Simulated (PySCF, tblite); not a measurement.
# C3H3Br: changes of charge

Wanted: changes of charge for C3H3Br (`C#CCBr`).

Computed with tblite 0.8.0 and PySCF 2.14.0 and routines of our own; the level stands in each step. Atoms count from 0.

## (1) The system as given

7 atoms, charge 0, multiplicity 1; geometry from: start built from the parent or by distance geometry.

## (2) Geometry optimisation with GFN2-xTB

The job: settings as JSON, then the geometry in Å.

```
{"job": {"kind": "relax", "xc": "GFN2-xTB", "basis": "xTB"}, "charge": 0, "multiplicity": 1}
C      1.705500    -0.347100    -0.113100
C      0.485000    -0.160000    -0.021200
C     -0.927500     0.009400     0.147200
Br    -1.364900     1.738600    -0.692900
H      2.745000    -0.503700    -0.197300
H     -1.162300     0.068200     1.208800
H     -1.474000    -0.795500    -0.385600
```

Run with:

```sh
$ OMP_NUM_THREADS=1 python redox_run.py task.json out
```

One launch serves the whole session: the jobs run in the order shown.

Log:

```text
step      E/eV     max force
  0    -325.13572    4.540
  1    -324.75142   12.933
  2    -325.24322    1.076
  3    -325.25743    0.496
  4    -325.27041    0.401
  5    -325.27380    0.308
  6    -325.27772    0.139
  7    -325.27882    0.111
  8    -325.27952    0.082
  9    -325.27978    0.065
 10    -325.27994    0.034
 11    -325.28001    0.030
 12    -325.28004    0.018
 13    -325.28007    0.026
 14    -325.28011    0.024
 15    -325.28015    0.023
 16    -325.28019    0.027
 17    -325.28022    0.023
 18    -325.28024    0.019
 19    -325.28026    0.013
 20    -325.28027    0.009
```

Step by step: (the energy doesn't fall at every step)

| step | energy from step 0 (eV) | largest force (eV/Å) |
| --- | --- | --- |
| 0 | 0.0000 | 4.5404 |
| 1 | 0.3843 | 12.9335 |
| 2 | -0.1075 | 1.0765 |
| 3 | -0.1217 | 0.4956 |
| 4 | -0.1347 | 0.4009 |
| 5 | -0.1381 | 0.3082 |
| 6 | -0.1420 | 0.1390 |
| 7 | -0.1431 | 0.1113 |
| 8 | -0.1438 | 0.0819 |
| 9 | -0.1441 | 0.0648 |
| 10 | -0.1442 | 0.0345 |
| 11 | -0.1443 | 0.0303 |
| 12 | -0.1443 | 0.0185 |
| 13 | -0.1444 | 0.0258 |
| 14 | -0.1444 | 0.0238 |
| 15 | -0.1444 | 0.0227 |
| 16 | -0.1445 | 0.0269 |
| 17 | -0.1445 | 0.0232 |
| 18 | -0.1445 | 0.0192 |
| 19 | -0.1445 | 0.0130 |
| 20 | -0.1445 | 0.0094 |

Close pairs (by a distance rule), those that changed most:

| bond | before (Å) | after (Å) | change (Å) |
| --- | --- | --- | --- |
| C0–C1 | 1.238 | 1.197 | -0.041 |
| C2–H6 | 1.109 | 1.090 | -0.019 |
| C2–Br3 | 1.972 | 1.981 | +0.009 |
| C0–H4 | 1.055 | 1.049 | -0.006 |
| C1–C2 | 1.433 | 1.436 | +0.003 |
| C2–H5 | 1.089 | 1.091 | +0.002 |

The end geometry stands in the next job.

## (3) Infrared spectrum with GFN2-xTB

The job: settings as JSON, then the geometry in Å.

```
{"job": {"kind": "ir", "xc": "GFN2-xTB", "basis": "xTB"}, "charge": 0, "multiplicity": 1}
C      1.704266    -0.351869    -0.113245
C      0.522238    -0.212406     0.015006
C     -0.890046     0.012619     0.139599
Br    -1.410646     1.735056    -0.688543
H      2.738021    -0.498152    -0.212297
H     -1.192550     0.079532     1.185173
H     -1.464615    -0.754972    -0.379849
```

Log:

```text
mode    cm-1     km/mol
  1     140.7      1.05
  2     283.6      1.78
  3     368.3      8.37
  4     554.8     25.18
  5     642.0     25.44
  6     687.3      8.30
  7     865.3      0.00
  8    1003.0      0.57
  9    1115.5      0.26
 10    1199.0     38.40
 11    1394.0      3.35
 12    2284.0      1.50
 13    2975.5      1.04
 14    2977.2      3.33
 15    3402.0      9.78
ZPE 118.982  H(298)-E 134.231  G(298)-E 43.301 kJ/mol  S 304.98 J/(mol K)
```

Which atoms move in the most intense modes:

| cm⁻¹ | km/mol | atoms |
| --- | --- | --- |
| 368 | 8.4 | C1 66 %, Br3 15 %, C2 10 % |
| 555 | 25.2 | C2 56 %, H4 14 %, C1 11 % |
| 642 | 25.4 | H4 81 %, C0 12 % |
| 687 | 8.3 | H4 71 %, C2 13 % |
| 1199 | 38.4 | H5 41 %, H6 41 %, C2 17 % |
| 1394 | 3.4 | H5 45 %, H6 45 %, C2 10 % |
| 2977 | 3.3 | H6 50 %, H5 46 % |
| 3402 | 9.8 | H4 86 %, C0 13 % |

## (4) Relaxing the molecule at PBE0-D3(BJ)/def2-SVP

Settings changed since step 3:

```diff
@@ -1,2 +1,2 @@
-{"job": {"kind": "ir", "xc": "GFN2-xTB", "basis": "xTB"}, "charge": 0, "multiplicity": 1}
+{"job": {"xc": "PBE0", "basis": "def2-SVP", "d3": "d3bj", "grid": 1, "kind": "geom"}, "charge": 0, "multiplicity": 1}
 C      1.704266    -0.351869    -0.113245
```

Log:

```text
step   0  E = -2689.36449816  max force = 0.022306
step   1  E = -2689.36537796  max force = 0.007619
step   2  E = -2689.36582398  max force = 0.002696
step   3  E = -2689.36586454  max force = 0.001706
step   4  E = -2689.36589267  max force = 0.000640
step   5  E = -2689.36589678  max force = 0.000317
optimisation converged
```

It took 20 s on 1 thread of Intel Xeon Platinum 8259CL at 2.50GHz, shared host.

Along the way:

| step | energy from step 0 (eV) | largest force component (eV/Å) |
| --- | --- | --- |
| 0 | 0.0000 | 1.1470 |
| 1 | -0.0239 | 0.3918 |
| 2 | -0.0361 | 0.1386 |
| 3 | -0.0372 | 0.0877 |
| 4 | -0.0379 | 0.0329 |
| 5 | -0.0381 | 0.0163 |

Close pairs (by a distance rule), those that changed most:

| bond | before (Å) | after (Å) | change (Å) |
| --- | --- | --- | --- |
| C0–H4 | 1.049 | 1.074 | +0.026 |
| C2–Br3 | 1.981 | 1.956 | -0.025 |
| C0–C1 | 1.197 | 1.210 | +0.013 |
| C1–C2 | 1.436 | 1.444 | +0.008 |
| C2–H6 | 1.090 | 1.098 | +0.008 |
| C2–H5 | 1.091 | 1.098 | +0.008 |

The end geometry stands in the next job.

| at the end point | value |
| --- | --- |
| point group (found at 0.08 Å tolerance) | Cs |
| rotational constants (GHz, main isotopes) | 21.468, 2.140, 1.971 |
| dipole moment (D) | 1.59 |

## (5) Harmonic vibrations (C₃H₃Br): PBE0-D3(BJ)/def2-SVP

The job: settings as JSON, then the geometry in Å.

```
{"job": {"xc": "PBE0", "basis": "def2-SVP", "d3": "d3bj", "grid": 2, "kind": "hessian"}, "charge": 0, "multiplicity": 1}
C      1.711926    -0.330783    -0.277822
C      0.525314    -0.173194    -0.098620
C     -0.892219    -0.003035     0.115084
Br    -1.389570     1.867633     0.396162
H      2.764485    -0.468883    -0.443907
H     -1.232720    -0.544137     1.008049
H     -1.474301    -0.343013    -0.751983
```

Log:

```text
coarse grid: 30288 points
cycle   1  E = -2689.3421948944  dE = -7.088e-01  |g| = 2.969e-01  |ddm| = 2.933e+00
cycle   2  E = -2689.3385449820  dE =  3.650e-03  |g| = 3.182e-01  |ddm| = 7.675e-01
cycle   3  E = -2689.3618999459  dE = -2.335e-02  |g| = 1.231e-01  |ddm| = 3.896e-01
cycle   4  E = -2689.3655343798  dE = -3.634e-03  |g| = 3.834e-02  |ddm| = 1.224e-01
cycle   5  E = -2689.3658826363  dE = -3.483e-04  |g| = 7.419e-03  |ddm| = 3.367e-02
cycle   6  E = -2689.3658950373  dE = -1.240e-05  |g| = 2.297e-03  |ddm| = 9.762e-03
cycle   7  E = -2689.3658967445  dE = -1.707e-06  |g| = 4.075e-04  |ddm| = 3.580e-03
final grid: 62816 points
cycle   8  E = -2689.3658825057  dE = -4.145e-09  |g| = 4.278e-04  |ddm| = 1.199e-03
cycle   9  E = -2689.3658824979  dE =  7.818e-09  |g| = 4.701e-04  |ddm| = 1.020e-03
cycle  10  E = -2689.3658825392  dE = -4.126e-08  |g| = 4.773e-05  |ddm| = 5.260e-04
cycle  11  E = -2689.3658825397  dE = -5.411e-10  |g| = 1.108e-05  |ddm| = 4.823e-05
cycle  12  E = -2689.3658825397  dE = -1.864e-11  |g| = 3.627e-06  |ddm| = 1.076e-05
converged SCF energy = -2689.3658825397

mode    cm-1
  1     160.0
  2     333.1
  3     417.5
  4     654.2
  5     695.5
  6     719.0
  7     863.9
  8    1000.4
  9    1154.7
 10    1226.3
 11    1433.4
 12    2252.4
 13    3111.8
 14    3182.3
 15    3489.8
ZPE 123.780  H(298)-E 138.400  G(298)-E 48.694 kJ/mol  S 300.88 J/(mol K)
```

Wall time 1.7 min (1 thread of Intel Xeon Platinum 8259CL at 2.50GHz, shared host); peak memory 1.3 GiB.

Zero-point energy 123.78 kJ/mol (xTB gave 118.98).

## (6) Single point (C3H3Br): wB97X-D3(BJ)/ma-def2-TZVP

Geometry: PBE0-D3(BJ)/def2-SVP.

Settings changed since step 5:

```diff
@@ -1,2 +1,2 @@
-{"job": {"xc": "PBE0", "basis": "def2-SVP", "d3": "d3bj", "grid": 2, "kind": "hessian"}, "charge": 0, "multiplicity": 1}
+{"job": {"kind": "sp", "xc": "wB97X", "basis": "ma-def2-TZVP", "d3": "d3bj", "grid": 2}, "charge": 0, "multiplicity": 1}
 C      1.711926    -0.330783    -0.277822
```

Log:

```text
coarse grid: 30288 points
cycle   1  E = -2690.1689374312  dE = -5.882e-01  |g| = 4.377e-01  |ddm| = 2.433e+00
cycle   2  E = -2690.1857171220  dE = -1.678e-02  |g| = 3.594e-01  |ddm| = 1.076e+00
cycle   3  E = -2690.2127815018  dE = -2.706e-02  |g| = 8.301e-02  |ddm| = 5.156e-01
cycle   4  E = -2690.2141545479  dE = -1.373e-03  |g| = 3.459e-02  |ddm| = 9.526e-02
cycle   5  E = -2690.2144512504  dE = -2.967e-04  |g| = 8.032e-03  |ddm| = 5.458e-02
cycle   6  E = -2690.2144707278  dE = -1.948e-05  |g| = 1.981e-03  |ddm| = 2.215e-02
cycle   7  E = -2690.2144727181  dE = -1.990e-06  |g| = 7.260e-04  |ddm| = 8.100e-03
final grid: 62816 points
cycle   8  E = -2690.2144659623  dE = -2.225e-07  |g| = 5.300e-04  |ddm| = 2.945e-03
cycle   9  E = -2690.2144660110  dE = -4.869e-08  |g| = 4.559e-04  |ddm| = 9.905e-04
cycle  10  E = -2690.2144660386  dE = -2.758e-08  |g| = 6.840e-05  |ddm| = 5.277e-04
cycle  11  E = -2690.2144660436  dE = -4.986e-09  |g| = 6.527e-05  |ddm| = 3.648e-04
converged SCF energy = -2690.2144660436
```

It took 8.5 s on 1 thread of Intel Xeon Platinum 8259CL at 2.50GHz, shared host; peak memory 0.66 GiB.

## (7) Single point (C₃H₃Br+ (doublet)): wB97X-D3(BJ)/ma-def2-TZVP

Geometry: PBE0-D3(BJ)/def2-SVP, that of another charge or spin state.

Settings changed since step 6:

```diff
@@ -1,2 +1,2 @@
-{"job": {"kind": "sp", "xc": "wB97X", "basis": "ma-def2-TZVP", "d3": "d3bj", "grid": 2}, "charge": 0, "multiplicity": 1}
+{"job": {"kind": "sp", "xc": "wB97X", "basis": "ma-def2-TZVP", "d3": "d3bj", "grid": 2}, "charge": 1, "multiplicity": 2}
 C      1.711926    -0.330783    -0.277822
```

Log:

```text
final grid: 62816 points
cycle   1  E = -2689.8278774160  dE = -1.689e-09  |g| = 1.777e-05  |ddm| = 7.710e-05
converged SCF energy = -2689.8278774160
```

It took 65 s on 1 thread of Intel Xeon Platinum 8259CL at 2.50GHz, shared host; peak memory 0.71 GiB.

## (8) Optimising the geometry with GFN2-xTB

This step treats C3H3Br+ (doublet), labelled `[CH]=[C+]CBr` (the label fixes atoms and charge, not where charge and spin sit).

The job: settings as JSON, then the geometry in Å.

```
{"job": {"kind": "relax", "xc": "GFN2-xTB", "basis": "xTB"}, "charge": 1, "multiplicity": 2}
C      1.728200    -0.336900    -0.283100
C      0.514600    -0.164500    -0.121600
C     -0.874800    -0.010600     0.118300
Br    -1.392100     1.882300     0.375600
H      2.761300    -0.472700    -0.432600
H     -1.243700    -0.545900     0.999300
H     -1.473900    -0.337200    -0.763000
```

Log:

```text
step      E/eV     max force
  0    -310.67968    2.379
  1    -310.60091    5.378
  2    -310.71188    0.308
  3    -310.71515    0.206
  4    -310.72099    0.144
  5    -310.72138    0.066
  6    -310.72161    0.043
  7    -310.72171    0.053
  8    -310.72186    0.048
  9    -310.72197    0.036
 10    -310.72207    0.032
 11    -310.72215    0.031
 12    -310.72222    0.026
 13    -310.72229    0.029
 14    -310.72235    0.026
 15    -310.72240    0.031
 16    -310.72245    0.031
 17    -310.72250    0.028
 18    -310.72254    0.023
 19    -310.72256    0.013
 20    -310.72257    0.009
```

Relaxation path: (the energy doesn't fall at every step)

| step | energy from step 0 (eV) | largest force (eV/Å) |
| --- | --- | --- |
| 0 | 0.0000 | 2.3789 |
| 1 | 0.0788 | 5.3782 |
| 2 | -0.0322 | 0.3082 |
| 3 | -0.0355 | 0.2058 |
| 4 | -0.0413 | 0.1438 |
| 5 | -0.0417 | 0.0663 |
| 6 | -0.0419 | 0.0426 |
| 7 | -0.0420 | 0.0533 |
| 8 | -0.0422 | 0.0484 |
| 9 | -0.0423 | 0.0355 |
| 10 | -0.0424 | 0.0318 |
| 11 | -0.0425 | 0.0308 |
| 12 | -0.0425 | 0.0264 |
| 13 | -0.0426 | 0.0286 |
| 14 | -0.0427 | 0.0260 |
| 15 | -0.0427 | 0.0311 |
| 16 | -0.0428 | 0.0306 |
| 17 | -0.0428 | 0.0276 |
| 18 | -0.0429 | 0.0229 |
| 19 | -0.0429 | 0.0132 |
| 20 | -0.0429 | 0.0091 |

Close pairs (by a distance rule), those that changed most:

| bond | before (Å) | after (Å) | change (Å) |
| --- | --- | --- | --- |
| C0–C1 | 1.236 | 1.214 | -0.023 |
| C2–H6 | 1.115 | 1.104 | -0.011 |
| C2–H5 | 1.095 | 1.104 | +0.009 |
| C2–Br3 | 1.979 | 1.971 | -0.008 |
| C0–H4 | 1.053 | 1.059 | +0.007 |
| C1–C2 | 1.418 | 1.416 | -0.002 |

The final coordinates are the input of the step that follows.

## (9) Vibrational analysis with GFN2-xTB

The job: settings as JSON, then the geometry in Å.

```
{"job": {"kind": "ir", "xc": "GFN2-xTB", "basis": "xTB"}, "charge": 1, "multiplicity": 2}
C      1.713628    -0.328596    -0.280568
C      0.522745    -0.172385    -0.104844
C     -0.864650     0.019613     0.102673
Br    -1.423457     1.888067     0.386552
H      2.747538    -0.495813    -0.438535
H     -1.222627    -0.544622     0.981505
H     -1.453595    -0.351869    -0.753975
```

Log:

```text
mode    cm-1     km/mol
  1     151.4      3.08
  2     309.7     17.60
  3     374.5     12.42
  4     556.1     12.75
  5     636.4      5.96
  6     650.5     40.05
  7     699.7     31.82
  8     963.7      4.88
  9    1014.8      1.09
 10    1121.2     14.43
 11    1212.4    100.09
 12    2159.9    331.28
 13    2797.1    101.17
 14    2835.8     79.86
 15    3282.4    174.13
ZPE 112.243  H(298)-E 127.605  G(298)-E 35.002 kJ/mol  S 310.59 J/(mol K)
```

Which atoms move in the most intense modes:

| cm⁻¹ | km/mol | atoms |
| --- | --- | --- |
| 310 | 17.6 | C1 55 %, C0 15 %, H5 12 %, H6 12 % |
| 650 | 40.0 | H4 65 %, C0 16 % |
| 700 | 31.8 | H4 80 %, C0 12 % |
| 1212 | 100.1 | H6 43 %, H5 43 %, C2 13 % |
| 2160 | 331.3 | C1 60 %, C0 30 % |
| 2797 | 101.2 | H5 47 %, H6 45 % |
| 2836 | 79.9 | H6 49 %, H5 47 % |
| 3282 | 174.1 | H4 86 %, C0 13 % |

(Continued in part 2 of 2.)
